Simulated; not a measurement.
# Ta3Ru: further runs on a relaxed guess, part 3 of 4

The task, for Ta3Ru: fit an equation of state.

DFT PBE, scalar-relativistic, plane waves, PAW. The steps go on from the part before.

## 10. Volume × 1.10

input.yaml

```yaml
crystal:
  lattice:
    - [4.7332072774, 0.0, 0.0]
    - [0.0, 4.7332072774, 0.0]
    - [0.0, 0.0, 3.3280419617]
  atoms:
    - { symbol: Ta, position: [0.0, 0.5, 0.0] }
    - { symbol: Ta, position: [0.5, 0.5, 0.5] }
    - { symbol: Ta, position: [0.5, 0.0, 0.0] }
    - { symbol: Ru, position: [0.0, 0.0, 0.5] }
basis:
  ecutwfc: 420
kpoints:
  mp_grid: { grid: [10, 10, 14] }
hamiltonian:
  xc: pbe
scf:
  occupations: { method: gaussian, width: 0.1 }
output:
  forces: true
  stress: true
  eigenvalues: true
relax:
  adjacent_minimum: "off"
  f_tol: 0.01
  max_steps: 30
  cell: { stress_tol: 0.1, fix: [volume] }
```

Launch:

```bash
$ dft run input.yaml --threads 1 --pin off --max-ram 2560MiB --backend cpu --events-out ev --progress --plain --runs-dir out
```

The log of the run:

```text
Warning: RAYON_NUM_THREADS=1 ignored (pool sized by the plan → 1); use --threads N
Engine: dft, x86_64-unknown-linux-gnu
Pseudopotentials: kind: paw
Pseudopotential: Ta, paw, valence charge 13, recommended cutoff 420 eV (normal), Ta.paw
Pseudopotential: Ru, paw, valence charge 16, recommended cutoff 420 eV (normal), Ru.paw
Functional definition: PBE
  parameter kappa = 0.804
  parameter beta = 0.06672455060314922
  exchange = pbe_x(kappa = kappa, mu = beta*pi^2/3)
  correlation = pbe_c(beta = beta)
Crystal: 4 atoms, lattice volume = 74.559 Å³
Basis set: ecut = 420 eV, 1459 PW (Γ), exchange–correlation on 64×64×48 points (8 copies of the dense FFT grid, shifted against one another)
Bands: 33, of which v1, the nominal top of the filled ones, is band 28 counted from 1 (27 counted from 0)
Symmetry: 16 space group operations
Space group: P4/mmm (ITA 123), of the structure as read, at distance tolerance 4.2e-5 Å
k-points: 168 of 1400
Non-local potential: Ta, projectors of the file, l = 0: 3, l = 1: 2, l = 2: 2, l = 3: 1
Non-local potential: Ru, projectors of the file, l = 0: 3, l = 1: 2, l = 2: 2, l = 3: 1
PAW form: soft (Blöchl's): semilocal exchange-correlation on the pseudo side does not see the compensation charge
PAW one-centre angular grid: Ta, 590 points (default); XC on 64 Gauss nodes
PAW one-centre angular grid: Ru, 590 points (default); XC on 64 Gauss nodes
Initial density: superposition of atomic densities (neutral atoms: chi_scale 0, normalization atom), corrected by the library's trained network
Initial wavefunctions: pseudopotential atomic-orbital guess
Functional: x = pbe(κ = 0.804, μ = 0.2195149727645171), c = pbe(β = 0.06672455060314922)
SCF iter   1: F=—  HF=-35676.049681 eV  |F-HF|=—  |Δ(HF+E_count)|=         —  Δρ=1.19e-2  dr2=2.52e-1  ethr=1.77e-3  ⟨swp⟩=4.3  Hψ=18701  notcnv=0
preconditioner: auto → Kerker (q_TF=auto, 2.593 Å⁻¹)  [metal: Δε(μ)=0.006 eV  Ē_g=4.019 eV  σ=0.100 eV  W_gap=0.03  n_scr=18 (ndim 8)  ℏωp=20.6 eV  f_vac=0.000  D(μ)=1.77/eV (n_scr^D=10)]
SCF iter   2: F=—  HF=-35676.034538 eV  |F-HF|=—  |Δ(HF+E_count)|=   1.51e-2  Δρ=5.23e-3  dr2=5.73e-2  ethr=4.58e-4  ⟨swp⟩=1.0  Hψ=6888  notcnv=0  defer=2
SCF iter   3: F=—  HF=-35676.028890 eV  |F-HF|=—  |Δ(HF+E_count)|=   5.65e-3  Δρ=8.69e-4  dr2=1.15e-3  ethr=1.04e-4  ⟨swp⟩=1.4  Hψ=5543  notcnv=0  defer=2
SCF iter   4: F=—  HF=-35676.028654 eV  |F-HF|=—  |Δ(HF+E_count)|=   2.35e-4  Δρ=1.55e-4  dr2=2.88e-5  ethr=2.09e-6  ⟨swp⟩=2.0  Hψ=7257  notcnv=0  defer=2
SCF iter   5: F=—  HF=-35676.028689 eV  |F-HF|=—  |Δ(HF+E_count)|=   3.50e-5  Δρ=3.89e-5  dr2=1.69e-6  ethr=5.23e-8  ⟨swp⟩=2.2  Hψ=9155  notcnv=0  defer=2
SCF iter   6: F=—  HF=-35676.028689 eV  |F-HF|=—  |Δ(HF+E_count)|=   3.14e-7  Δρ=1.61e-5  dr2=2.87e-7  ethr=1.82e-10  ⟨swp⟩=9.1  Hψ=25138  notcnv=0
SCF iter   7: F=-35676.028689 eV  HF=-35676.028689 eV  |F-HF|=2.52e-9  |Δ(HF+E_count)|=   2.66e-8  Δρ=2.24e-6  dr2=4.45e-9  ethr=1.82e-10  ⟨swp⟩=4.0  Hψ=17223  notcnv=0
SCF 1 converged in 7 iterations: F = -35676.028689 eV  dr2 = 4.45e-9
relax step   1: F+E_penalty+E_count = -35676.02868903 eV  Δ(F+E_penalty+E_count) = +0.000e0 eV  max|allowed force component| = 2.169e-29 eV/Å  Δτ_max = 0.0000 Å  P = -17.646 GPa  Ω = 74.559 Å³  fix = [volume]  reactions: volume -17.646 GPa  (7 SCF iters, dr2 threshold 1.00e-7 eV, accepted)
Initial density: handed on by an earlier stage of this run
Initial wavefunctions: those handed on with the density
iter 1 solved again at ethr=9.09e-8 eV; its pass at ethr=3.10e-3 eV (dr2=5.00e-5 eV) is discarded
SCF iter   1: F=—  HF=-35676.028564 eV  |F-HF|=—  |Δ(HF+E_count)|=         —  Δρ=2.78e-4  dr2=3.26e-5  ethr=9.09e-8  ⟨swp⟩=3.1  Hψ=29025  notcnv=0
preconditioner: auto → Kerker (q_TF=auto, 2.593 Å⁻¹)  [metal: Δε(μ)=0.013 eV  Ē_g=4.033 eV  σ=0.100 eV  W_gap=0.07  n_scr=18 (ndim 8)  ℏωp=20.6 eV  f_vac=0.000  D(μ)=1.69/eV (n_scr^D=10)]
SCF iter   2: F=—  HF=-35676.028597 eV  |F-HF|=—  |Δ(HF+E_count)|=   3.25e-5  Δρ=1.61e-4  dr2=1.11e-5  ethr=5.93e-8  ⟨swp⟩=1.0  Hψ=5544  notcnv=0
SCF iter   3: F=—  HF=-35676.028596 eV  |F-HF|=—  |Δ(HF+E_count)|=   5.73e-8  Δρ=1.74e-5  dr2=2.12e-7  ethr=2.01e-8  ⟨swp⟩=1.1  Hψ=5562  notcnv=0
iter 4 did not close the SCF: its close was put off for the readings that it lacked (scf_convergence_deferred on its scf_iter line)
SCF iter   4: F=-35676.028596 eV  HF=-35676.028596 eV  |F-HF|=7.77e-9  |Δ(HF+E_count)|=   2.87e-8  Δρ=4.47e-6  dr2=1.60e-8  ethr=3.85e-10  ⟨swp⟩=2.1  Hψ=8416  notcnv=0
iter 5 did not close the SCF: its close was put off for the readings that it lacked (scf_convergence_deferred on its scf_iter line)
SCF iter   5: F=-35676.028596 eV  HF=-35676.028596 eV  |F-HF|=5.38e-10  |Δ(HF+E_count)|=   3.81e-9  Δρ=1.05e-6  dr2=9.11e-10  ethr=2.90e-11  ⟨swp⟩=2.0  Hψ=7953  notcnv=0
SCF iter   6: F=-35676.028596 eV  HF=-35676.028596 eV  |F-HF|=1.46e-11  |Δ(HF+E_count)|=  1.46e-10  Δρ=2.27e-7  dr2=3.76e-11  ethr=1.66e-12  ⟨swp⟩=1.9  Hψ=16563  notcnv=0
SCF 2 converged in 6 iterations: F = -35676.028596 eV  dr2 = 3.76e-11
relax step   2: F+E_penalty+E_count = -35676.02859644 eV  Δ(F+E_penalty+E_count) = +9.259e-5 eV  max|allowed force component| = 1.310e-28 eV/Å  Δτ_max = 0.0000 Å  P = -17.637 GPa  Ω = 74.559 Å³  energy of the carried Pulay correction = +5.802e-7 eV  fix = [volume]  (6 SCF iters, dr2 threshold 3.33e-8 eV, rejected (line search))
iter 1 solved again at ethr=4.43e-8 eV; its pass at ethr=3.10e-3 eV (dr2=2.44e-5 eV) is discarded
SCF iter   1: F=—  HF=-35676.028680 eV  |F-HF|=—  |Δ(HF+E_count)|=         —  Δρ=1.89e-4  dr2=1.55e-5  ethr=4.43e-8  ⟨swp⟩=3.1  Hψ=28968  notcnv=0
preconditioner: auto → Kerker (q_TF=auto, 2.593 Å⁻¹)  [metal: Δε(μ)=0.015 eV  Ē_g=4.033 eV  σ=0.100 eV  W_gap=0.09  n_scr=18 (ndim 8)  ℏωp=20.6 eV  f_vac=0.000  D(μ)=1.72/eV (n_scr^D=10)]
SCF iter   2: F=—  HF=-35676.028719 eV  |F-HF|=—  |Δ(HF+E_count)|=   3.93e-5  Δρ=1.09e-4  dr2=5.11e-6  ethr=2.81e-8  ⟨swp⟩=1.0  Hψ=5544  notcnv=0
SCF iter   3: F=—  HF=-35676.028717 eV  |F-HF|=—  |Δ(HF+E_count)|=   2.06e-6  Δρ=1.25e-5  dr2=1.18e-7  ethr=9.28e-9  ⟨swp⟩=1.1  Hψ=5556  notcnv=0
SCF iter   4: F=—  HF=-35676.028717 eV  |F-HF|=—  |Δ(HF+E_count)|=   1.51e-8  Δρ=3.34e-6  dr2=8.87e-9  ethr=2.14e-10  ⟨swp⟩=2.1  Hψ=7993  notcnv=0
SCF iter   5: F=—  HF=-35676.028717 eV  |F-HF|=—  |Δ(HF+E_count)|=   2.07e-9  Δρ=8.00e-7  dr2=5.02e-10  ethr=1.61e-11  ⟨swp⟩=2.0  Hψ=7930  notcnv=0
SCF iter   6: F=-35676.028717 eV  HF=-35676.028717 eV  |F-HF|=0.00e0  |Δ(HF+E_count)|=  9.46e-11  Δρ=1.64e-7  dr2=1.86e-11  ethr=1.00e-12  ⟨swp⟩=4.2  Hψ=19724  notcnv=0
the search or the solves at the SCF's close seem to have found levels that the self-consistency loop had missed (the run counts 1). By its estimate they hold under 1e-12 electrons; where the run keeps them, the occupations were computed again with them
SCF 3 converged in 6 iterations: F = -35676.028717 eV  dr2 = 1.86e-11
relax step   3: F+E_penalty+E_count = -35676.02871701 eV  Δ(F+E_penalty+E_count) = -2.797e-5 eV  max|allowed force component| = 2.840e-29 eV/Å  Δτ_max = 0.0000 Å  P = -17.643 GPa  Ω = 74.559 Å³  energy of the carried Pulay correction = +1.867e-7 eV  fix = [volume]  reactions: volume -17.643 GPa  (6 SCF iters, accepted)
Initial wavefunctions: pseudopotential atomic-orbital guess (no wavefunctions were taken with the density)
iter 1 solved again at ethr=1.00e-7 eV; its pass at ethr=3.10e-3 eV (dr2=5.51e-5 eV) is discarded
SCF iter   1: F=—  HF=-35676.028679 eV  |F-HF|=—  |Δ(HF+E_count)|=         —  Δρ=1.97e-6  dr2=7.17e-10  ethr=1.00e-7  ⟨swp⟩=3.5  Hψ=35173  notcnv=0
eigensolver tolerance schedule: the retry pair's looser diagonalisation over-reported the residual by 76808.41 of it (diagonalisation noise at an unbounded share of the residual, at the tolerance the schedule requests for it); recorded, not acted on — ethr = c·dr2/N_el stays at c = 1.0e-1
preconditioner: auto → Kerker (q_TF=auto, 2.593 Å⁻¹)  [metal: Δε(μ)=0.016 eV  Ē_g=4.034 eV  σ=0.100 eV  W_gap=0.09  n_scr=18 (ndim 8)  ℏωp=20.6 eV  f_vac=0.000  D(μ)=1.72/eV (n_scr^D=10)]
SCF iter   2: F=—  HF=-35676.028718 eV  |F-HF|=—  |Δ(HF+E_count)|=   3.85e-5  Δρ=9.33e-7  dr2=2.15e-10  ethr=1.30e-12  ⟨swp⟩=4.0  Hψ=15355  notcnv=0
iter 3 did not close the SCF: its close was put off for the readings that it lacked (scf_convergence_deferred on its scf_iter line)
SCF iter   3: F=-35676.028718 eV  HF=-35676.028718 eV  |F-HF|=1.46e-11  |Δ(HF+E_count)|=    0.00e0  Δρ=5.73e-7  dr2=7.41e-11  ethr=1.00e-12  ⟨swp⟩=1.0  Hψ=5544  notcnv=0
iter 4 did not close the SCF: its close was put off for the readings that it lacked (scf_convergence_deferred on its scf_iter line)
SCF iter   4: F=-35676.028718 eV  HF=-35676.028718 eV  |F-HF|=0.00e0  |Δ(HF+E_count)|=  2.18e-11  Δρ=5.17e-8  dr2=2.34e-12  ethr=1.00e-12  ⟨swp⟩=1.0  Hψ=5544  notcnv=0
iter 5 did not close the SCF: its close was put off for the readings that it lacked (scf_convergence_deferred on its scf_iter line)
SCF iter   5: F=-35676.028718 eV  HF=-35676.028718 eV  |F-HF|=7.28e-12  |Δ(HF+E_count)|=  7.28e-12  Δρ=2.02e-8  dr2=5.03e-13  ethr=1.00e-12  ⟨swp⟩=1.0  Hψ=5544  notcnv=0
iter 6 did not close the SCF: its close was put off for the readings that it lacked (scf_convergence_deferred on its scf_iter line)
SCF iter   6: F=-35676.028718 eV  HF=-35676.028718 eV  |F-HF|=7.28e-12  |Δ(HF+E_count)|=    0.00e0  Δρ=8.77e-9  dr2=2.94e-14  ethr=1.00e-12  ⟨swp⟩=1.0  Hψ=5544  notcnv=0
SCF iter   7: F=-35676.028718 eV  HF=-35676.028718 eV  |F-HF|=7.28e-12  |Δ(HF+E_count)|=  7.28e-12  Δρ=4.57e-9  dr2=8.00e-15  ethr=1.00e-12  ⟨swp⟩=1.7  Hψ=11932  notcnv=0
SCF 4 converged in 7 iterations: F = -35676.028718 eV  dr2 = 8.00e-15
relax step   4: F+E_penalty+E_count = -35676.02871779 eV  Δ(F+E_penalty+E_count) = -7.841e-7 eV  max|allowed force component| = 2.367e-29 eV/Å  Δτ_max = 0.0000 Å  P = -17.643 GPa  Ω = 74.559 Å³  fix = [volume]  reactions: volume -17.643 GPa  stress off target by 1.51e-3 GPa on what of the cell is left free  SCF on the basis re-selected at this cell (its energy is not comparable with the rows above)  (7 SCF iters)
basis re-selected at this cell: Δ(F+E_penalty+E_count) = -7.841e-7 eV, ΔP = +0.000 GPa vs the last step (what re-selecting the basis moved, of the pressure what is left beyond the Pulay correction that the steps carried, after the strain that the cell walked since its last selection, with what the two solves' SCF thresholds leave and, on support functions, any second-order correction that the steps lacked; it is no measure of the basis error at this ecutwfc). This SCF's stress stands 1.51e-3 GPa from its target on what of the cell is left free (relax.cell.stress_tol is 1.00e-1 GPa) and its largest allowed force component is 2.37e-29 eV/Å (relax.f_tol is 1.00e-2 eV/Å): within both
SCF converged after 7 iterations
Free energy (F): -35676.028718 eV
Harris-Foulkes:  -35676.028718 eV  (|F-HF|=7.28e-12)
Internal energy: -35676.020104 eV  (E = F + TS)
E sigma→0 (E₀):  -35676.024411 eV
Entropy (-TS):   -0.008613 eV (-2.153 meV/atom)
Fermi energy:    17.727860 eV
--- Per-component energies (eV) ---
  E_band       = -502.713383
  E_kinetic    = 1597.668902
  E_local      = -3342.874578  (includes V_loc(G=0)·N_el)
  E_nonlocal   = 384.039486
  E_hartree    = 1130.791461
  E_xc         = -841.090167
  E_vxc        = -844.843200  (∫ρ·V_xc dr)
  E_paw        = -28648.777804  (= ΣΔE_a)
  E_vpaw       = -558.287197  (= ΣTr[D̂ρ^β])
  E_aug_tail   = 0.000281  (compensation charges beyond the density's cutoff)
  E_ewald      = -5955.777686
  E_smearing   = -0.008613  (= −TS)
  E_closure    = 0.000000  (closes the sum)
  Σ components = -35676.028718   (vs F -35676.028718, Δ=0.00e0)
--- Forces (eV/Å), atoms counted from 1 ---
  atom   1  Ta     0.00000000     0.00000000     0.00000000
  atom   2  Ta    -0.00000000    -0.00000000     0.00000000
  atom   3  Ta     0.00000000     0.00000000     0.00000000
  atom   4  Ru    -0.00000000     0.00000000     0.00000000
  max |Σ_I F_I| component: 1.26e-29 eV/Å
--- Stress (GPa, compression-positive) ---
      -17.642169       0.000000       0.000000
        0.000000     -17.642169       0.000000
        0.000000       0.000000     -17.644440
  P = ⅓ Tr σ = -17.6429 GPa (-176.429 kbar)
--- Band table (eV; the first three rows and the last of 168) ---
  k-point 0: bands = ["-54.9702", "-50.1510", "-50.1343", "-49.4415", "-24.9538", "-24.9132", "-24.9132", "-16.8473", "-16.8473", "-16.6146", "-16.6146", "-16.5975", "-16.4867", "-15.7731", "-15.7468", "-15.7468", "9.9871", "13.0852", "13.2317", "13.6189", "13.7009", "15.2123", "15.2123", "17.0230", "17.4383", "17.4383", "18.5132", "18.5670", "18.6913", "18.6913", "20.3369", "21.2784", "21.7423"]
  k-point 1: bands = ["-54.9701", "-50.1504", "-50.1340", "-49.4415", "-24.9566", "-24.9127", "-24.9127", "-16.8394", "-16.8394", "-16.6128", "-16.6128", "-16.6033", "-16.4960", "-15.7874", "-15.7561", "-15.7561", "10.0917", "13.1842", "13.3220", "13.6711", "13.7847", "15.1995", "15.1995", "17.0699", "17.4062", "17.4062", "18.4783", "18.5369", "18.5369", "18.5870", "20.3816", "21.3368", "21.6264"]
  k-point 2: bands = ["-54.9696", "-50.1489", "-50.1331", "-49.4413", "-24.9645", "-24.9113", "-24.9113", "-16.8171", "-16.8171", "-16.6193", "-16.6068", "-16.6068", "-16.5220", "-15.8272", "-15.7830", "-15.7830", "10.3990", "13.4682", "13.5783", "13.8265", "14.0256", "15.1672", "15.1672", "17.2116", "17.3061", "17.3061", "18.1798", "18.1798", "18.3642", "18.6365", "20.5096", "21.1537", "21.1537"]
  k-point 167: bands = ["-54.9667", "-50.1337", "-50.1337", "-49.4400", "-25.0175", "-24.9063", "-24.9063", "-16.9202", "-16.8262", "-16.8262", "-16.7445", "-16.5782", "-16.4382", "-15.8251", "-15.8251", "-15.7384", "13.0593", "13.0593", "13.1497", "13.4364", "14.8851", "15.4071", "15.4071", "15.9830", "17.8254", "18.0217", "18.4814", "18.7539", "18.7539", "18.9974", "20.2412", "20.2412", "21.5369"]
--- Relaxed structure (3 steps of the walk, 2 accepted, 1 SCFs on fresh bases) ---
  F+E_penalty+E_count = -35676.02871779 eV   max|allowed force component| = 2.367e-29 eV/Å   (the final SCF, on the basis selected at the relaxed cell)
  cell:  # Å, volume = 74.5590 Å³
    - [4.734820749240389, 0.0, 0.0]
    - [0.0, 4.734820749240389, 0.0]
    - [0.0, 0.0, 3.325774172753369]
  atoms:
    - { symbol: Ta, position: [-1.8503553486550522e-47, 0.5, 0.0] }
    - { symbol: Ta, position: [0.5, 0.5, 0.5] }
    - { symbol: Ta, position: [0.5, 9.251776743275261e-48, 0.0] }
    - { symbol: Ru, position: [-3.5156751624445994e-46, -9.251776743275261e-48, 0.5] }
```

It took 69 s on 1 thread of Intel Xeon at 2.70GHz, shared host; peak memory 0.6 GiB.

The steps of the relaxation:

| step | energy from step 1 (eV/cell) | largest force component (eV/Å) | pressure (GPa) | volume (Å³) |
| --- | --- | --- | --- | --- |
| 1 | 0.0000 | 0.0000 | -17.65 | 74.56 |
| 2 | 0.0001 | 0.0000 | -17.64 | 74.56 |
| 3 | 0.0000 | 0.0000 | -17.64 | 74.56 |
| 4 | 0.0000 | 0.0000 | -17.64 | 74.56 |

Step 1 is the start. Step 4 repeats the geometry before it on a plane-wave basis chosen anew for that cell, so its energy need not be comparable with the rows above. Step 2 was tried and not accepted.

|  | before | after | change |
| --- | --- | --- | --- |
| a (Å) | 4.733 | 4.735 | 0.0 % |
| b (Å) | 4.733 | 4.735 | 0.0 % |
| c (Å) | 3.328 | 3.326 | -0.1 % |
| volume (Å³/atom) | 18.64 | 18.64 | 0.0 % |
| shortest distance (Å) | 2.893 | 2.893 | 0.0 % |
| space group (0.01 Å) | P4/mmm | P4/mmm | same |

The run keeps the 16 symmetry operations of the start, so it could not have lowered the symmetry.

[end of part 3 of 4]
